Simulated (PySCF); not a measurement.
**BH₇SeSi₂: core binding energies at several levels of theory**

Aim: compute the core binding energies of BH₇SeSi₂ (`B[SiH2][Se][SiH3]`) at several levels, and see how far they spread and what each costs.

Programs: PySCF 2.14.0, with density-fitted response routines of our own. Each step states its level of theory. These are calculated values for one molecule in the gas phase, unless marked as measured. Atoms are numbered from 0 throughout.

## 1. The starting structure

11 atoms, charge 0, multiplicity 1; geometry from: GFN2-xTB. The atoms were then displaced at random by about 0.01 Å, so the start is not that level's minimum.

Bonds of the start (Å): B0–Si1 1.90, Si1–Se2 2.47, Se2–Si3 2.32, B0–H4 1.20, B0–H5 1.18, Si1–H6 1.47, Si1–H7 1.48, Si3–H8 1.46, Si3–H9 1.45, Si3–H10 1.43.

## 2. Geometry optimisation at PBE0-D3(BJ)/def2-SVP

The job: settings as JSON, then the geometry in Å.

```
{"job": {"xc": "PBE0", "basis": "def2-SVP", "d3": "d3bj", "grid": 1, "shake": 0.01, "kind": "geom"}, "charge": 0, "multiplicity": 1}
B     -1.567220     0.632670    -0.456260
Si    -1.430850    -0.991880     0.528570
Se     0.194200     0.821470     0.938170
Si     1.976210     0.262820    -0.430130
H     -2.347930     1.469890    -0.102640
H     -1.157140     0.739480    -1.552720
H     -1.897220    -1.273400     1.890280
H     -0.547620    -2.136450     0.215230
H      1.437700    -0.624860    -1.450140
H      2.921740    -0.424290     0.419710
H      2.456240     1.498720    -0.975820
```

Launch:

```console
OMP_NUM_THREADS=1 python probes_run.py task.json out
```

One launch serves the whole session: the jobs run in the order shown.

The program printed:

```text
step   0  E = -3008.54208050  max force = 0.026765
step   1  E = -3008.55084081  max force = 0.004779
step   2  E = -3008.55139537  max force = 0.003115
step   3  E = -3008.55155233  max force = 0.001796
step   4  E = -3008.55159936  max force = 0.001386
step   5  E = -3008.55162463  max force = 0.000887
step   6  E = -3008.55163241  max force = 0.000410
optimisation converged
```

It took 35 s on 1 thread of Intel Xeon Platinum 8488C, shared host; peak memory 0.51 GiB.

The steps of the relaxation:

```csv
step,energy from step 0 (eV),largest force component (eV/Å)
0,0.0000,1.3763
1,-0.2384,0.2457
2,-0.2535,0.1602
3,-0.2577,0.0924
4,-0.2590,0.0713
5,-0.2597,0.0456
6,-0.2599,0.0211
```

Distances of close pairs at the start and the end, largest changes first:

```csv
bond,before (Å),after (Å),change (Å)
Si1–Se2,2.469,2.390,-0.079
B0–Si1,1.905,1.962,+0.058
Si3–H10,1.434,1.490,+0.056
Si3–H9,1.445,1.491,+0.046
Si3–H8,1.455,1.489,+0.033
B0–H5,1.175,1.208,+0.033
B0–Se2,2.254,2.228,-0.027
Si1–H6,1.467,1.492,+0.025
```

The next job starts from the end point, and lists it.

```csv
at the end point,value
point group (found at 0.08 Å tolerance),C1
"rotational constants (GHz, main isotopes)","3.750, 1.991, 1.648"
dipole moment (D),1.97
```

## 3. X-ray photoelectron lines: SCAN, X2C

The job: settings as JSON, then the geometry in Å.

```
{"job": {"kind": "xps"}, "charge": 0, "multiplicity": 1}
B     -1.499060     0.697568    -0.437285
Si    -1.270803    -0.969434     0.572863
Se     0.174202     0.880207     1.022007
Si     1.848524     0.226356    -0.420746
H     -2.354851     1.455842    -0.046968
H     -1.061230     0.777157    -1.560864
H     -1.970585    -1.282674     1.852306
H     -0.412897    -2.124543     0.174537
H      1.280466    -0.704725    -1.434221
H      2.922978    -0.441397     0.367952
H      2.378296     1.459587    -1.067348
```

Level: delta-SCF UKS SCAN, pcX-2 on the ionised atom, pcseg-1 elsewhere, spin-free X2C.

The program printed:

```text
ground state, core basis on atom 0 (B), 143 functions
  cycle   1  E = -3032.51869684  |g| = 3.49e-01
  cycle   2  E = -3032.45901372  |g| = 5.08e-01
  cycle   3  E = -3032.56341195  |g| = 5.99e-02
  cycle   4  E = -3032.56446590  |g| = 1.97e-02
  cycle   5  E = -3032.56453142  |g| = 1.21e-02
  cycle   6  E = -3032.56456510  |g| = 6.53e-03
  cycle   7  E = -3032.56458139  |g| = 1.22e-03
  cycle   8  E = -3032.56457988  |g| = 3.05e-04
  E(ground) = -3032.63676310 Eh
hole in B 1s of atom 0
  cycle   1  E = -3024.97272713  |g| = 1.17e+00
  cycle   2  E = -3023.67270828  |g| = 1.81e+00
  cycle   3  E = -3025.30580085  |g| = 3.94e-01
  cycle   4  E = -3025.35439143  |g| = 2.92e-01
  cycle   5  E = -3025.41383943  |g| = 7.38e-02
  cycle   6  E = -3025.41782253  |g| = 1.88e-02
  cycle   7  E = -3025.41822912  |g| = 9.81e-03
  cycle   8  E = -3025.41839554  |g| = 5.96e-03
  cycle   9  E = -3025.41848253  |g| = 3.84e-03
  cycle  10  E = -3025.41852492  |g| = 1.87e-03
  cycle  11  E = -3025.41852694  |g| = 6.05e-04
  cycle  12  E = -3025.41852811  |g| = 3.61e-04
  E(ion) = -3025.49103172 Eh   <S^2> = 0.8254   hole on atom = 1.000   binding energy = 194.445 eV
ground state, core basis on atom 1 (Si), 154 functions
  cycle   1  E = -3032.66523379  |g| = 2.86e-01
  cycle   2  E = -3032.66522946  |g| = 3.49e-02
  cycle   3  E = -3032.66502140  |g| = 3.55e-02
  cycle   4  E = -3032.66536391  |g| = 1.10e-02
  cycle   5  E = -3032.66540012  |g| = 1.42e-03
  cycle   6  E = -3032.66540223  |g| = 2.75e-04
  E(ground) = -3032.69499983 Eh
hole in Si 1s of atom 1
  cycle   1  E = -2963.72286454  |g| = 4.35e+00
  cycle   2  E = -2963.37992318  |g| = 2.29e+00
  cycle   3  E = -2963.92430641  |g| = 1.03e+00
  cycle   4  E = -2964.58277722  |g| = 5.24e-01
  cycle   5  E = -2964.77386307  |g| = 1.86e-01
  cycle   6  E = -2964.79479666  |g| = 7.64e-02
  cycle   7  E = -2964.79880450  |g| = 1.55e-02
  cycle   8  E = -2964.79897317  |g| = 6.14e-03
  cycle   9  E = -2964.79899821  |g| = 2.55e-03
  cycle  10  E = -2964.79900485  |g| = 1.00e-03
  cycle  11  E = -2964.79900922  |g| = 6.66e-04
  cycle  12  E = -2964.79900913  |g| = 2.99e-04
  E(ion) = -2964.83591066 Eh   <S^2> = 0.7552   hole on atom = 1.000   binding energy = 1846.540 eV
hole in Si 2p of atom 1
  cycle   1  E = -3028.37868828  |g| = 1.23e+00
  cycle   2  E = -3027.86684731  |g| = 1.33e+00
  cycle   3  E = -3028.53648692  |g| = 4.62e-01
  cycle   4  E = -3028.68919275  |g| = 1.98e-01
  cycle   5  E = -3028.71451010  |g| = 7.50e-02
  cycle   6  E = -3028.71855726  |g| = 1.60e-02
  cycle   7  E = -3028.71871363  |g| = 6.80e-03
  cycle   8  E = -3028.71874846  |g| = 2.91e-03
  cycle   9  E = -3028.71875717  |g| = 1.25e-03
  cycle  10  E = -3028.71876022  |g| = 6.48e-04
  cycle  11  E = -3028.71876202  |g| = 4.28e-04
  E(ion) = -3028.75936307 Eh   <S^2> = 0.7583   hole on atom = 1.002   binding energy = 107.094 eV
  2p3/2 = 106.780 eV   2p1/2 = 107.415 eV
ground state, core basis on atom 3 (Si), 154 functions
  cycle   1  E = -3032.66604990  |g| = 2.88e-01
  cycle   2  E = -3032.66611004  |g| = 3.74e-02
  cycle   3  E = -3032.66600807  |g| = 3.16e-02
  cycle   4  E = -3032.66624470  |g| = 1.14e-02
  cycle   5  E = -3032.66629776  |g| = 1.62e-03
  cycle   6  E = -3032.66629914  |g| = 2.96e-04
  E(ground) = -3032.69498764 Eh
hole in Si 1s of atom 3
  cycle   1  E = -2963.70367017  |g| = 4.35e+00
  cycle   2  E = -2962.44762352  |g| = 2.60e+00
  cycle   3  E = -2958.76643091  |g| = 2.21e+00
  cycle   4  E = -2964.59420556  |g| = 4.50e-01
  cycle   5  E = -2964.72313766  |g| = 2.71e-01
  cycle   6  E = -2964.77067425  |g| = 7.35e-02
  cycle   7  E = -2964.77507821  |g| = 2.03e-02
  cycle   8  E = -2964.77536407  |g| = 7.62e-03
  cycle   9  E = -2964.77540514  |g| = 2.61e-03
  cycle  10  E = -2964.77541002  |g| = 1.01e-03
  cycle  11  E = -2964.77541036  |g| = 4.68e-04
  E(ion) = -2964.81217577 Eh   <S^2> = 0.7531   hole on atom = 1.000   binding energy = 1847.185 eV
hole in Si 2p of atom 3
  cycle   1  E = -3028.36254030  |g| = 1.23e+00
  cycle   2  E = -3027.54139848  |g| = 1.51e+00
  cycle   3  E = -3028.51125962  |g| = 4.70e-01
  cycle   4  E = -3028.67630697  |g| = 1.78e-01
  cycle   5  E = -3028.69650255  |g| = 5.87e-02
  cycle   6  E = -3028.69905803  |g| = 1.67e-02
  cycle   7  E = -3028.69926144  |g| = 5.12e-03
  cycle   8  E = -3028.69927984  |g| = 1.46e-03
  cycle   9  E = -3028.69927784  |g| = 1.04e-03
  cycle  10  E = -3028.69928077  |g| = 4.31e-04
  E(ion) = -3028.73941034 Eh   <S^2> = 0.7542   hole on atom = 1.002   binding energy = 107.637 eV
  2p3/2 = 107.385 eV   2p1/2 = 108.010 eV
```

Run time: 24 s. Hardware: 1 thread of Intel Xeon Platinum 8488C, shared host; peak memory 0.5 GiB.

The holes in one table. −ε is the ground-state orbital energy:

```csv
hole,stands for,environment,ΔSCF (eV; 2p as the shell's mean),−ε (eV),⟨S²⟩
B1s on B0,B0,,194.45,179.7,0.825
Si1s on Si1,Si1,"silicon bonded to B, Se, 2 H",1846.54,1793.8,0.755
Si2p on Si1,Si1,"silicon bonded to B, Se, 2 H",106.99,96.6,0.758
Si1s on Si3,Si3,"silicon bonded to Se, 3 H",1847.19,1794.4,0.753
Si2p on Si3,Si3,"silicon bonded to Se, 3 H",107.59,97.1,0.754
```

With the spin-orbit splitting: Si1 2p3/2 106.78, 2p1/2 107.42 eV; Si3 2p3/2 107.39, 2p1/2 108.01 eV. The table gives each 2p level as the mean over the whole 2p shell (two parts 2p3/2, one part 2p1/2), which differs a little from the single hole in the log.

## 4. Core holes by ΔSCF: B3LYP, X2C

Settings changed since step 3:

```diff
@@ -1,2 +1,2 @@
-{"job": {"kind": "xps"}, "charge": 0, "multiplicity": 1}
+{"job": {"kind": "xps", "xc": "B3LYP"}, "charge": 0, "multiplicity": 1}
 B     -1.499060     0.697568    -0.437285
```

Method: delta-SCF UKS B3LYP, pcX-2 on the ionised atom, pcseg-1 elsewhere, spin-free X2C.

The program printed:

```text
ground state, core basis on atom 0 (B), 143 functions
  cycle   1  E = -3032.51765594  |g| = 3.17e-01
  cycle   2  E = -3032.49546729  |g| = 3.93e-01
  cycle   3  E = -3032.55477312  |g| = 3.94e-02
  cycle   4  E = -3032.55530934  |g| = 1.25e-02
  cycle   5  E = -3032.55536343  |g| = 3.21e-03
  cycle   6  E = -3032.55536499  |g| = 8.03e-04
  cycle   7  E = -3032.55536420  |g| = 3.48e-04
  E(ground) = -3032.55837423 Eh
hole in B 1s of atom 0
  cycle   1  E = -3024.94843089  |g| = 1.18e+00
  cycle   2  E = -3023.91025780  |g| = 1.71e+00
  cycle   3  E = -3025.32007555  |g| = 3.45e-01
  cycle   4  E = -3025.37174502  |g| = 2.02e-01
  cycle   5  E = -3025.40010745  |g| = 4.42e-02
  cycle   6  E = -3025.40148980  |g| = 8.57e-03
  cycle   7  E = -3025.40155313  |g| = 2.83e-03
  cycle   8  E = -3025.40156735  |g| = 1.27e-03
  cycle   9  E = -3025.40157248  |g| = 6.74e-04
  cycle  10  E = -3025.40157430  |g| = 1.40e-04
  E(ion) = -3025.40463772 Eh   <S^2> = 0.7698   hole on atom = 1.000   binding energy = 194.663 eV
ground state, core basis on atom 1 (Si), 154 functions
  cycle   1  E = -3032.62686200  |g| = 1.63e-01
  cycle   2  E = -3032.62692467  |g| = 3.23e-02
  cycle   3  E = -3032.62692524  |g| = 2.16e-02
  cycle   4  E = -3032.62701958  |g| = 6.56e-03
  cycle   5  E = -3032.62703641  |g| = 7.22e-04
  cycle   6  E = -3032.62703413  |g| = 8.99e-05
  E(ground) = -3032.62998109 Eh
hole in Si 1s of atom 1
  cycle   1  E = -2963.72387245  |g| = 4.39e+00
  cycle   2  E = -2963.66443802  |g| = 2.18e+00
  cycle   3  E = -2964.21401308  |g| = 8.92e-01
  cycle   4  E = -2964.66376990  |g| = 4.48e-01
  cycle   5  E = -2964.81054013  |g| = 1.09e-01
  cycle   6  E = -2964.81765915  |g| = 4.30e-02
  cycle   7  E = -2964.81893165  |g| = 7.28e-03
  cycle   8  E = -2964.81896751  |g| = 1.91e-03
  cycle   9  E = -2964.81896932  |g| = 7.37e-04
  cycle  10  E = -2964.81897006  |g| = 1.92e-04
  E(ion) = -2964.82187349 Eh   <S^2> = 0.7524   hole on atom = 1.000   binding energy = 1845.153 eV
hole in Si 2p of atom 1
  cycle   1  E = -3028.34934621  |g| = 1.22e+00
  cycle   2  E = -3028.06232093  |g| = 1.21e+00
  cycle   3  E = -3028.59089897  |g| = 3.56e-01
  cycle   4  E = -3028.68111453  |g| = 1.30e-01
  cycle   5  E = -3028.69264003  |g| = 4.09e-02
  cycle   6  E = -3028.69380529  |g| = 6.56e-03
  cycle   7  E = -3028.69383604  |g| = 2.11e-03
  cycle   8  E = -3028.69384126  |g| = 1.02e-03
  cycle   9  E = -3028.69384275  |g| = 4.51e-04
  E(ion) = -3028.69674212 Eh   <S^2> = 0.7572   hole on atom = 1.002   binding energy = 107.029 eV
  2p3/2 = 106.708 eV   2p1/2 = 107.341 eV
ground state, core basis on atom 3 (Si), 154 functions
  cycle   1  E = -3032.62751963  |g| = 1.65e-01
  cycle   2  E = -3032.62759877  |g| = 3.66e-02
  cycle   3  E = -3032.62763425  |g| = 2.31e-02
  cycle   4  E = -3032.62774398  |g| = 6.38e-03
  cycle   5  E = -3032.62775597  |g| = 7.23e-04
  cycle   6  E = -3032.62775935  |g| = 1.30e-04
  E(ground) = -3032.63064144 Eh
hole in Si 1s of atom 3
  cycle   1  E = -2963.70563780  |g| = 4.39e+00
  cycle   2  E = -2963.52577932  |g| = 2.23e+00
  cycle   3  E = -2964.19015893  |g| = 8.93e-01
  cycle   4  E = -2964.69573106  |g| = 3.72e-01
  cycle   5  E = -2964.79209182  |g| = 8.00e-02
  cycle   6  E = -2964.79557070  |g| = 3.19e-02
  cycle   7  E = -2964.79630771  |g| = 8.30e-03
  cycle   8  E = -2964.79635342  |g| = 1.52e-03
  cycle   9  E = -2964.79635444  |g| = 5.82e-04
  cycle  10  E = -2964.79635391  |g| = 1.33e-04
  E(ion) = -2964.79920300 Eh   <S^2> = 0.7521   hole on atom = 1.000   binding energy = 1845.787 eV
hole in Si 2p of atom 3
  cycle   1  E = -3028.33407586  |g| = 1.22e+00
  cycle   2  E = -3028.05310153  |g| = 1.20e+00
  cycle   3  E = -3028.59365815  |g| = 3.20e-01
  cycle   4  E = -3028.66729306  |g| = 1.03e-01
  cycle   5  E = -3028.67419553  |g| = 3.17e-02
  cycle   6  E = -3028.67492098  |g| = 6.77e-03
  cycle   7  E = -3028.67495176  |g| = 1.49e-03
  cycle   8  E = -3028.67495271  |g| = 7.60e-04
  cycle   9  E = -3028.67495286  |g| = 2.31e-04
  E(ion) = -3028.67780545 Eh   <S^2> = 0.7538   hole on atom = 1.002   binding energy = 107.562 eV
  2p3/2 = 107.305 eV   2p1/2 = 107.926 eV
```

It took 39 s on 1 thread of Intel Xeon Platinum 8488C, shared host; peak memory 0.63 GiB.

The holes in one table. −ε is the ground-state orbital energy:

```csv
hole,stands for,environment,ΔSCF (eV; 2p as the shell's mean),−ε (eV),⟨S²⟩
B1s on B0,B0,,194.66,183.3,0.770
Si1s on Si1,Si1,"silicon bonded to B, Se, 2 H",1845.15,1803.3,0.752
Si2p on Si1,Si1,"silicon bonded to B, Se, 2 H",106.92,99.2,0.757
Si1s on Si3,Si3,"silicon bonded to Se, 3 H",1845.79,1803.8,0.752
Si2p on Si3,Si3,"silicon bonded to Se, 3 H",107.51,99.7,0.754
```

With the spin-orbit splitting: Si1 2p3/2 106.71, 2p1/2 107.34 eV; Si3 2p3/2 107.31, 2p1/2 107.93 eV. The table gives each 2p level as the mean over the whole 2p shell (two parts 2p3/2, one part 2p1/2), which differs a little from the single hole in the log.

## 5. Core holes by ΔSCF: PBE0, X2C

Settings changed since step 4:

```diff
@@ -1,2 +1,2 @@
-{"job": {"kind": "xps", "xc": "B3LYP"}, "charge": 0, "multiplicity": 1}
+{"job": {"kind": "xps", "xc": "PBE0"}, "charge": 0, "multiplicity": 1}
 B     -1.499060     0.697568    -0.437285
```

Method: delta-SCF UKS PBE0, pcX-2 on the ionised atom, pcseg-1 elsewhere, spin-free X2C.

The program printed:

```text
ground state, core basis on atom 0 (B), 143 functions
  cycle   1  E = -3031.86312179  |g| = 2.85e-01
  cycle   2  E = -3031.85245370  |g| = 3.28e-01
  cycle   3  E = -3031.89383568  |g| = 3.09e-02
  cycle   4  E = -3031.89415791  |g| = 9.96e-03
  cycle   5  E = -3031.89419082  |g| = 1.95e-03
  cycle   6  E = -3031.89419183  |g| = 3.97e-04
  E(ground) = -3031.89646283 Eh
hole in B 1s of atom 0
  cycle   1  E = -3024.31038876  |g| = 1.18e+00
  cycle   2  E = -3023.46537147  |g| = 1.59e+00
  cycle   3  E = -3024.68459433  |g| = 3.36e-01
  cycle   4  E = -3024.74067359  |g| = 1.70e-01
  cycle   5  E = -3024.76072536  |g| = 3.74e-02
  cycle   6  E = -3024.76172902  |g| = 7.72e-03
  cycle   7  E = -3024.76179640  |g| = 3.09e-03
  cycle   8  E = -3024.76182235  |g| = 1.65e-03
  cycle   9  E = -3024.76183372  |g| = 7.69e-04
  cycle  10  E = -3024.76183510  |g| = 1.64e-04
  E(ion) = -3024.76415239 Eh   <S^2> = 0.7823   hole on atom = 1.000   binding energy = 194.080 eV
ground state, core basis on atom 1 (Si), 154 functions
  cycle   1  E = -3031.96549680  |g| = 2.07e-01
  cycle   2  E = -3031.96554705  |g| = 2.11e-02
  cycle   3  E = -3031.96555280  |g| = 1.41e-02
  cycle   4  E = -3031.96558760  |g| = 2.69e-03
  cycle   5  E = -3031.96559198  |g| = 3.98e-04
  E(ground) = -3031.96780590 Eh
hole in Si 1s of atom 1
  cycle   1  E = -2963.09124011  |g| = 4.38e+00
  cycle   2  E = -2963.20956912  |g| = 2.03e+00
  cycle   3  E = -2963.70487383  |g| = 8.01e-01
  cycle   4  E = -2964.07737796  |g| = 3.75e-01
  cycle   5  E = -2964.18084848  |g| = 8.30e-02
  cycle   6  E = -2964.18499595  |g| = 3.10e-02
  cycle   7  E = -2964.18565640  |g| = 5.28e-03
  cycle   8  E = -2964.18567390  |g| = 1.41e-03
  cycle   9  E = -2964.18567721  |g| = 5.95e-04
  cycle  10  E = -2964.18567873  |g| = 2.15e-04
  E(ion) = -2964.18785088 Eh   <S^2> = 0.7526   hole on atom = 1.000   binding energy = 1844.387 eV
hole in Si 2p of atom 1
  cycle   1  E = -3027.69894805  |g| = 1.22e+00
  cycle   2  E = -3027.51425936  |g| = 1.10e+00
  cycle   3  E = -3027.95991780  |g| = 3.20e-01
  cycle   4  E = -3028.03376793  |g| = 1.07e-01
  cycle   5  E = -3028.04156627  |g| = 3.25e-02
  cycle   6  E = -3028.04230528  |g| = 5.28e-03
  cycle   7  E = -3028.04233231  |g| = 1.92e-03
  cycle   8  E = -3028.04234113  |g| = 1.07e-03
  cycle   9  E = -3028.04234322  |g| = 5.79e-04
  cycle  10  E = -3028.04234416  |g| = 1.63e-04
  E(ion) = -3028.04451155 Eh   <S^2> = 0.7603   hole on atom = 1.002   binding energy = 106.758 eV
  2p3/2 = 106.440 eV   2p1/2 = 107.070 eV
ground state, core basis on atom 3 (Si), 154 functions
  cycle   1  E = -3031.96576467  |g| = 2.08e-01
  cycle   2  E = -3031.96582581  |g| = 2.40e-02
  cycle   3  E = -3031.96583344  |g| = 1.66e-02
  cycle   4  E = -3031.96588655  |g| = 3.21e-03
  cycle   5  E = -3031.96588971  |g| = 3.16e-04
  E(ground) = -3031.96802821 Eh
hole in Si 1s of atom 3
  cycle   1  E = -2963.07342494  |g| = 4.38e+00
  cycle   2  E = -2963.18030386  |g| = 2.03e+00
  cycle   3  E = -2963.74340893  |g| = 7.60e-01
  cycle   4  E = -2964.09752878  |g| = 3.00e-01
  cycle   5  E = -2964.16147863  |g| = 5.82e-02
  cycle   6  E = -2964.16340724  |g| = 2.18e-02
  cycle   7  E = -2964.16374840  |g| = 5.31e-03
  cycle   8  E = -2964.16376607  |g| = 9.82e-04
  cycle   9  E = -2964.16376726  |g| = 4.33e-04
  E(ion) = -2964.16588826 Eh   <S^2> = 0.7522   hole on atom = 1.000   binding energy = 1844.990 eV
hole in Si 2p of atom 3
  cycle   1  E = -3027.68380352  |g| = 1.22e+00
  cycle   2  E = -3027.53033692  |g| = 1.08e+00
  cycle   3  E = -3027.96249366  |g| = 2.80e-01
  cycle   4  E = -3028.01870312  |g| = 8.28e-02
  cycle   5  E = -3028.02324705  |g| = 2.39e-02
  cycle   6  E = -3028.02365852  |g| = 4.97e-03
  cycle   7  E = -3028.02367500  |g| = 1.17e-03
  cycle   8  E = -3028.02367679  |g| = 5.99e-04
  cycle   9  E = -3028.02367786  |g| = 2.67e-04
  E(ion) = -3028.02579850 Eh   <S^2> = 0.7547   hole on atom = 1.002   binding energy = 107.274 eV
  2p3/2 = 107.018 eV   2p1/2 = 107.637 eV
```

Run time: 37 s. Hardware: 1 thread of Intel Xeon Platinum 8488C, shared host; peak memory 0.63 GiB.

Binding energies by hole, beside the orbital energy of the ground state; the difference holds orbital relaxation and, for a density functional, its self-interaction error:

```csv
hole,stands for,environment,ΔSCF (eV; 2p as the shell's mean),−ε (eV),⟨S²⟩
B1s on B0,B0,,194.08,184.3,0.782
Si1s on Si1,Si1,"silicon bonded to B, Se, 2 H",1844.39,1807.1,0.753
Si2p on Si1,Si1,"silicon bonded to B, Se, 2 H",106.65,100.0,0.760
Si1s on Si3,Si3,"silicon bonded to Se, 3 H",1844.99,1807.6,0.752
Si2p on Si3,Si3,"silicon bonded to Se, 3 H",107.22,100.5,0.755
```

With the spin-orbit splitting: Si1 2p3/2 106.44, 2p1/2 107.07 eV; Si3 2p3/2 107.02, 2p1/2 107.64 eV. The table gives each 2p level as the mean over the whole 2p shell (two parts 2p3/2, one part 2p1/2), which differs a little from the single hole in the log.

[end of part 1 of 3]
